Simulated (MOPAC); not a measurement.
# CaCl (calcium monochloride): PM6-ORG

What is the adiabatic ionisation energy of CaCl (calcium monochloride) at PM6-ORG? 

Program for the calculation: MOPAC 23.2.5.

13 further runs of the same task are left out: 13 set aside as unsound or not needed.

## 1. The molecule

The species is CaCl (2 atoms), meant as a doublet with charge 0. SMILES: `[Cl][Ca]`. All atoms were displaced at random from a relaxed shape. The run starts from this shape.

Bond lengths: Cl1–Ca2 2.450 Å.

## 2. A geometry optimisation at PM6-ORG

Input file mol.mop:

```
PM6-ORG DOUBLET EF UHF DISP GRADIENTS MULLIK CYCLES=300 GNORM=0.05 AUX(PRECISION=9) THREADS=1
CaCl charge 0

Cl     0.009577 +1     0.002664 +1    -0.047418 +1
Ca    -0.003001 +1    -0.016940 +1     2.402242 +1
```

Launch:

```bash
$ mopac mol.mop
```

mol.out:

```text
MOPAC v23.2.5
PM6-ORG CALCULATION RESULTS
[...]
 *  GNORM      - EXIT WHEN GRADIENT NORM DROPS BELOW 0.050
[...]
           Empirical Formula: Cl Ca  =     2 atoms
      MOLECULAR POINT GROUP   :   C*v
[...]
 CYCLE:     1 TIME:   0.008 TIME LEFT:  2.00D  GRAD.:    12.085 HEAT: -22.63506
[...]
 CYCLE:     4 TIME:   0.000 TIME LEFT:  2.00D  GRAD.:     0.006 HEAT: -22.74842
[...]
     SCF FIELD WAS ACHIEVED
[...]
                              SUM =        -22.74842 KCAL/MOL = FINAL HEAT OF FORMATION
          TOTAL ENERGY            =       -288.49603 EV
          ELECTRONIC ENERGY       =       -354.02839 EV
          CORE-CORE REPULSION     =         65.53236 EV
          COSMO AREA              =        103.18 SQUARE ANGSTROMS
          COSMO VOLUME            =         92.38 CUBIC ANGSTROMS
          GRADIENT NORM           =          0.00619          =       0.00438 PER ATOM
          IONIZATION POTENTIAL    =          6.408809 EV
          ALPHA SOMO LUMO (EV)    =         -6.409  2.660
          BETA  SOMO LUMO (EV)    =         -9.799  1.305
          NO. OF ALPHA ELECTRONS  =          5
          NO. OF BETA  ELECTRONS  =          4
          MOLECULAR WEIGHT        =         75.5330         POINT GROUP:  C*v
[...]
                             CARTESIAN COORDINATES
   1   Cl        0.009605479     0.002740124    -0.063273267
   2   Ca       -0.003029479    -0.017016124     2.418097267
           Empirical Formula: Cl Ca  =     2 atoms
      MOLECULAR POINT GROUP   :   C*v
[...]
              NET ATOMIC CHARGES AND DIPOLE CONTRIBUTIONS
  ATOM NO.   TYPE          CHARGE      No. of ELECS.   s-Pop       p-Pop       d-Pop
    1         Cl          -0.651874        7.6519     1.96517     5.68643     0.00027
    2         Ca           0.651874        1.3481     0.65630     0.69183
 DIPOLE           X         Y         Z       TOTAL
 POINT-CHG.    -0.040    -0.062     7.769     7.770
 HYBRID         0.017     0.027    -3.376     3.377
 SUM           -0.022    -0.035     4.393     4.393
[...]
                    (S**2)  =    0.750232
[...]
 * JOB ENDED NORMALLY *
[...]
```

Run time: 0.04 s. Hardware: 1 thread of Arm Neoverse N1, shared host.

Steps, from the record of the run:

| step | energy from the first frame kept (eV) | largest force (eV/Å) |
| --- | --- | --- |
| 0 | 0.0000 | 0.3706 |
| 1 | -0.0039 | 0.1310 |
| 2 | -0.0049 | 0.0017 |
| 3 | -0.0049 | 0.0002 |

After the run. Bond lengths: Cl1–Ca2 2.481 Å.

## 3. The singlet cation: a structure relaxation at PM6-ORG

Input file run.mop:

```
DISP GNORM=0.05 CYCLES=300 CHARGE=1 PM6-ORG AUX(PRECISION=6) THREADS=1
PM6-ORG optimise

Cl     0.009605 +1     0.002740 +1    -0.063273 +1
Ca    -0.003029 +1    -0.017016 +1     2.418097 +1
```

Launch:

```bash
$ mopac run.mop
```

run.out:

```text
MOPAC v23.2.5
PM6-ORG CALCULATION RESULTS

 *  PM6-ORG    - The PM6-ORG Hamiltonian to be used
 *
 *
 *
 *                 CHARGE ON SYSTEM = +1
 *
 *
 *
 *  THREADS=1  - MULTI-THREADING NOT USED
 *  CYCLES=    - DO A MAXIMUM OF 300 STEPS
 *  GNORM      - EXIT WHEN GRADIENT NORM DROPS BELOW 0.050
 *  AUX        - OUTPUT AUXILIARY INFORMATION
 *  DISP       - PRINT DISPERSION AND HYDROGEN BOND ENERGIES
DISP GNORM=0.05 CYCLES=300 CHARGE=1 PM6-ORG AUX(PRECISION=6) THREADS=1
 PM6-ORG optimise

   ATOM   CHEMICAL          X               Y               Z
  NUMBER   SYMBOL      (ANGSTROMS)     (ANGSTROMS)     (ANGSTROMS)

     1      Cl          0.00960500  *   0.00274000  *  -0.06327300  *
     2      Ca         -0.00302900  *  -0.01701600  *   2.41809700  *

          CARTESIAN COORDINATES

    NO.       ATOM           X           Y           Z

     1        Cl          0.0096      0.0027     -0.0633
     2        Ca         -0.0030     -0.0170      2.4181

           Empirical Formula: Cl Ca  =     2 atoms

      MOLECULAR POINT GROUP   :   C*v

      RHF CALCULATION, NO. OF DOUBLY OCCUPIED LEVELS = 4

          Geometry optimization using EF

          DIAGONAL MATRIX USED AS START HESSIAN

 CYCLE:     1 TIME:   0.008 TIME LEFT:  2.00D  GRAD.:    28.390 HEAT:  114.1032
 CYCLE:     2 TIME:   0.000 TIME LEFT:  2.00D  GRAD.:     8.360 HEAT:  113.3635
 CYCLE:     3 TIME:   0.000 TIME LEFT:  2.00D  GRAD.:     1.074 HEAT:  113.3109
 CYCLE:     4 TIME:   0.000 TIME LEFT:  2.00D  GRAD.:     0.073 HEAT:  113.3133
 CYCLE:     5 TIME:   0.000 TIME LEFT:  2.00D  GRAD.:     0.001 HEAT:  113.3130

     GRADIENT =  0.00101 IS LESS THAN CUTOFF =  0.05000

 -------------------------------------------------------------------------------
 DISP GNORM=0.05 CYCLES=300 CHARGE=1 PM6-ORG AUX(PRECISION=6) THREADS=1
 PM6-ORG optimise

     GEOMETRY OPTIMISED USING EIGENVECTOR FOLLOWING (EF).
     SCF FIELD WAS ACHIEVED

                              PM6-ORG CALCULATION

          FINAL HEAT OF FORMATION =        113.31304 KCAL/MOL =     474.10175 KJ/MOL

          TOTAL ENERGY            =      -6517.90733 KCAL/MOL = ELECTRONIC ENERGY + CORE-CORE REPULSION
          ENERGY OF ATOMS         =       6636.75402 KCAL/MOL
                              SUM =        118.84669 KCAL/MOL
          DISPERSION ENERGY       =         -5.53366 KCAL/MOL
                              SUM =        113.31304 KCAL/MOL = FINAL HEAT OF FORMATION

          TOTAL ENERGY            =       -282.64321 EV
          ELECTRONIC ENERGY       =       -349.53991 EV
          CORE-CORE REPULSION     =         66.89669 EV
          COSMO AREA              =        102.23 SQUARE ANGSTROMS
          COSMO VOLUME            =         91.41 CUBIC ANGSTROMS

          GRADIENT NORM           =          0.00101          =       0.00072 PER ATOM
          IONIZATION POTENTIAL    =         14.359212 EV
          HOMO LUMO ENERGIES (EV) =        -14.359 -5.273
          NO. OF FILLED LEVELS    =          4
          MOLECULAR WEIGHT        =         75.5330         POINT GROUP:  C*v

          MOLECULAR DIMENSIONS (Angstroms)

            Atom       Atom       Distance
           Ca     2   Cl     1     2.40709
           Ca     2   Cl     1     0.00000
           Cl     1   Ca     2     0.00000

          SCF CALCULATIONS        =          7

          WALL-CLOCK TIME         =      0.023 SECONDS
          COMPUTATION TIME        =      0.019 SECONDS

   ATOM   CHEMICAL          X               Y               Z
  NUMBER   SYMBOL      (ANGSTROMS)     (ANGSTROMS)     (ANGSTROMS)

     1      Cl          0.00954292  *   0.00257315  *  -0.02607957  *
     2      Ca         -0.00296692  *  -0.01684915  *   2.38090357  *

                             CARTESIAN COORDINATES

   1   Cl        0.009542923     0.002573147    -0.026079571
   2   Ca       -0.002966923    -0.016849147     2.380903571

           Empirical Formula: Cl Ca  =     2 atoms

      MOLECULAR POINT GROUP   :   C*v

                  EIGENVALUES
 -19.30941 -15.24377 -14.35921 -14.35921  -5.27262  -4.40218  -4.40218  -3.66618
  85.76636  85.97323  85.97323  86.56303  86.56303

              NET ATOMIC CHARGES AND DIPOLE CONTRIBUTIONS

  ATOM NO.   TYPE          CHARGE      No. of ELECS.   s-Pop       p-Pop       d-Pop
    1         Cl          -0.364931        7.3649     1.94155     5.42275     0.00063
    2         Ca           1.364931        0.6351     0.28930     0.34577
 DIPOLE           X         Y         Z       TOTAL
 POINT-CHG.    -0.050    -0.078     9.646     9.646
 HYBRID        -0.013    -0.021     2.575     2.575
 SUM           -0.064    -0.099    12.221    12.221

          ATOMIC ORBITAL ELECTRON POPULATIONS

     Atom    s        px        py        pz      x^2-y^2     xz        z^2       yz        xy
    1 Cl   1.94155   1.94564   1.94563   1.53147   0.00000   0.00016   0.00032   0.00016   0.00000
    2 Ca   0.28930   0.05419   0.05420   0.23737

 *                    *
 * JOB ENDED NORMALLY *
 *                    *

 TOTAL JOB TIME:             0.02 SECONDS

 == MOPAC DONE ==
```

Run time: 0.04 s. Hardware: 1 thread of Arm Neoverse N1, shared host.

Steps, from the record of the run:

| step | energy from the first frame kept (eV) | largest force (eV/Å) |
| --- | --- | --- |
| 0 | 0.0000 | 0.8705 |
| 1 | -0.0321 | 0.2564 |
| 2 | -0.0344 | 0.0329 |
| 3 | -0.0343 | 0.0022 |
| 4 | -0.0343 | 0.0000 |

After the run. Bond lengths: Cl1–Ca2 2.407 Å.

## 4. Results

At PM6-ORG:

| quantity | value |
| --- | --- |
| run 1, PM6-ORG: total energy at the end | -10.60203 Eh |
| run 1, PM6-ORG: dipole moment | 4.39 D |
| run 1, PM6-ORG: HOMO energy (over α and β) | -6.41 eV |
| run 1, PM6-ORG: LUMO energy (over α and β) | 1.30 eV |
| run 1, PM6-ORG: bond length | 2.481 Å |
| run 1, PM6-ORG: dispersion energy | -27.72 kJ/mol |
| run 1, PM6-ORG: heat of formation | -22.7 kcal/mol |
| run 1, PM6-ORG: ⟨S²⟩ | 0.750 |
| singlet cation: total energy at the end | -10.38695 Eh |
| singlet cation: HOMO energy | -14.36 eV |
| singlet cation: LUMO energy | -5.27 eV |
| singlet cation: HOMO–LUMO gap | 9.09 eV |
| singlet cation: bond length | 2.407 Å |
| singlet cation: dispersion energy | -23.15 kJ/mol |
| singlet cation: heat of formation | 113.3 kcal/mol |
| adiabatic ionisation energy (to the singlet cation, no zero-point term) | 5.900 eV |

In words: The adiabatic ionisation energy (to the singlet cation, no zero-point term) is 5.90 eV (136 kcal/mol). The optimisation (run 1, PM6-ORG) took 3 steps and changed the energy by -0.005 eV. The optimisation (singlet cation) took 4 steps and changed the energy by -0.034 eV.
